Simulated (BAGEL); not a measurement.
# SiHOF2 (SMILES O[Si](F)F): ROHF/6-31G(d) (density fitting with qzvpp-jkfit, spherical functions)

Aim: the energy change on altering one bond length of SiHOF2 at ROHF/6-31G* (density fitting with qzvpp-jkfit, spherical functions), from 2 runs. 

The results are computed with BAGEL 1.2.2.

3 further runs of the same task are left out: 2 that didn't finish, 1 set aside as unsound or not needed.

### 1 Starting point

SiHOF2 has 5 atoms, charge 0, and is taken as a doublet. As SMILES, `O[Si](F)F`. The shape is that of a PBE0-D4/def2-TZVP optimisation. This is one conformer, not always the lowest.

Bond lengths: O1–Si2 1.627 Å, Si2–F3 1.584 Å, Si2–F4 1.592 Å, O1–H5 0.959 Å. Angles: O1–Si2–F3 105.6°, O1–Si2–F4 111.0°, F3–Si2–F4 107.4°, Si2–O1–H5 118.5°.

### 2 The energy at ROHF/6-31G(d) (density fitting with qzvpp-jkfit, spherical functions)

Input file input.json:

```json
{ "bagel" : [

{
  "title" : "molecule",
  "basis" : "6-31gs.json",
  "df_basis" : "qzvpp-jkfit",
  "angstrom" : true,
  "geometry" : [
    { "atom" : "O", "xyz" : [    0.144800,    1.087900,   -0.214100 ] },
    { "atom" : "Si", "xyz" : [   -0.086900,   -0.365800,    0.478600 ] },
    { "atom" : "F", "xyz" : [    1.362100,   -0.934000,    0.772500 ] },
    { "atom" : "F", "xyz" : [   -0.797000,   -1.371300,   -0.531000 ] },
    { "atom" : "H", "xyz" : [   -0.623100,    1.583200,   -0.506000 ] }
  ]
},
{ "title" : "rohf", "nopen" : 1 },
{ "title" : "print", "file" : "orbitals.molden", "orbitals" : true }

]}
```

The basis set 6-31G* is read from a file made from the Basis Set Exchange's data (not shown).

Command:

```console
BAGEL_NUM_THREADS=1 BAGEL input.json > input.out
```

The log of the run:

```text
* using 1 threads per process

  ===============================================================
  ===============================================================

  *** Geometry ***

  { "atom" : "O", "xyz" : [      0.273632,      2.055833,     -0.404590 ] },
  { "atom" : "Si", "xyz" : [     -0.164217,     -0.691262,      0.904423 ] },
  { "atom" : "F", "xyz" : [      2.573996,     -1.765004,      1.459813 ] },
  { "atom" : "F", "xyz" : [     -1.506112,     -2.591381,     -1.003445 ] },
  { "atom" : "H", "xyz" : [     -1.177488,      2.991814,     -0.956201 ] },

  Number of auxiliary basis functions:      377

  Since a DF basis is specified, we compute 2- and 3-index integrals:
    o Being stored without compression. Storage requirement is 0.012 GB

  Number of basis functions:       62
  Number of electrons      :       41

    * METHOD: MOLECULE                             0.10

  *** Open-shell HF ***

  === Nuclear Repulsion ===
   177.1092874615

      * DIIS with orbital gradients will be used.

  === ROHF iteration (6-31gs.json) ===
      0       -563.04166016          0.06344338           0.05
      1       -563.23935672          0.04128291           0.05
      2       -563.31396403          0.02533355           0.05
      3       -563.35886404          0.00108814           0.05
      4       -563.35931393          0.00048325           0.05
      5       -563.35942753          0.00014922           0.05
      6       -563.35944892          0.00005063           0.05
      7       -563.35945665          0.00001329           0.05
      8       -563.35945935          0.00000304           0.06
      9       -563.35945981          0.00000107           0.06
     10       -563.35945982          0.00000044           0.06
     11       -563.35945984          0.00000015           0.06
     12       -563.35945984          0.00000005           0.05
     13       -563.35945985          0.00000003           0.06
     14       -563.35945985          0.00000001           0.06
     15       -563.35945985          0.00000000           0.05
    * SCF iteration converged.

    * S^2 (ROHF) is 0.7500

    * Permanent dipole moment:
           (    0.929033,    -0.635480,    -0.242715) a.u.

    * METHOD: ROHF                                 0.94

    * METHOD: PRINT                                0.01

  ===============================================================
```

Wall time 1.2 s (1 thread of Arm Neoverse V2, shared host).

### 3 The distorted shape at the same level

Input file input.json:

```json
{ "bagel" : [

{
  "title" : "molecule",
  "basis" : "6-31gs.json",
  "df_basis" : "qzvpp-jkfit",
  "angstrom" : true,
  "geometry" : [
    { "atom" : "O", "xyz" : [      -0.579707,       1.372003,      -0.361051 ] },
    { "atom" : "Si", "xyz" : [      -0.811407,      -0.081697,       0.331649 ] },
    { "atom" : "F", "xyz" : [       1.362100,      -0.934000,       0.772500 ] },
    { "atom" : "F", "xyz" : [      -1.521507,      -1.087197,      -0.677951 ] },
    { "atom" : "H", "xyz" : [      -1.347607,       1.867303,      -0.652951 ] }
  ]
},

{ "title" : "rohf", "nopen" : 1 },

{ "title" : "print", "file" : "orbitals.molden", "orbitals" : true }

]}
```

The basis set 6-31G* is read from a file made from the Basis Set Exchange's data (not shown).

Command:

```console
BAGEL_NUM_THREADS=1 BAGEL input.json > input.out
```

The log of the run:

```text
* using 1 threads per process

  ===============================================================
  ===============================================================

  *** Geometry ***

  { "atom" : "O", "xyz" : [     -1.095487,      2.592710,     -0.682288 ] },
  { "atom" : "Si", "xyz" : [     -1.533337,     -0.154385,      0.626726 ] },
  { "atom" : "F", "xyz" : [      2.573996,     -1.765004,      1.459813 ] },
  { "atom" : "F", "xyz" : [     -2.875232,     -2.054505,     -1.281142 ] },
  { "atom" : "H", "xyz" : [     -2.546608,      3.528691,     -1.233899 ] },

  Number of auxiliary basis functions:      377

  Since a DF basis is specified, we compute 2- and 3-index integrals:
    o Being stored without compression. Storage requirement is 0.012 GB

  Number of basis functions:       62
  Number of electrons      :       41

    * METHOD: MOLECULE                             0.10

  *** Open-shell HF ***

  === Nuclear Repulsion ===
   156.2988598236

      * DIIS with orbital gradients will be used.

  === ROHF iteration (6-31gs.json) ===
      0       -562.79049148          0.06765979           0.05
      1       -562.94798573          0.05646879           0.05
      2       -563.07279432          0.04019227           0.05
      3       -563.21205872          0.00209831           0.05
      4       -563.21301371          0.00115869           0.05
      5       -563.21357208          0.00058795           0.05
      6       -563.21379818          0.00028238           0.05
      7       -563.21389890          0.00014707           0.05
      8       -563.21394201          0.00007228           0.05
      9       -563.21396482          0.00003502           0.05
     10       -563.21397311          0.00001115           0.05
     11       -563.21397624          0.00000501           0.05
     12       -563.21397730          0.00000238           0.05
     13       -563.21397762          0.00000111           0.05
     14       -563.21397769          0.00000056           0.05
     15       -563.21397777          0.00000033           0.05
     16       -563.21397780          0.00000022           0.05
     17       -563.21397781          0.00000009           0.05
     18       -563.21397782          0.00000005           0.05
     19       -563.21397783          0.00000002           0.05
     20       -563.21397784          0.00000001           0.05
    * SCF iteration converged.

    * S^2 (ROHF) is 0.7500

    * Permanent dipole moment:
           (    2.408578,    -1.271279,     0.096958) a.u.

    * METHOD: ROHF                                 1.14

    * METHOD: PRINT                                0.01

  ===============================================================
```

Wall time 1.4 s (1 thread of Arm Neoverse V2, shared host).

### 4 Outcome

Level: ROHF/6-31G* (density fitting with qzvpp-jkfit, spherical functions).

| quantity | value |
| --- | --- |
| first shape: total energy | -563.35946 Eh |
| first shape: dipole moment | 2.93 D |
| first shape: ⟨S²⟩ | 0.750 |
| distorted shape: total energy | -563.21398 Eh |
| distorted shape: dipole moment | 6.93 D |
| distorted shape: ⟨S²⟩ | 0.750 |
| energy change with the Si2–F3 bond stretched from 1.584 to 2.376 Å | 3.959 eV |

With the Si2–F3 bond stretched from 1.584 to 2.376 Å the energy rises by 3.96 eV (91 kcal/mol). The first shape isn't relaxed at this level, so the change isn't measured from a minimum.
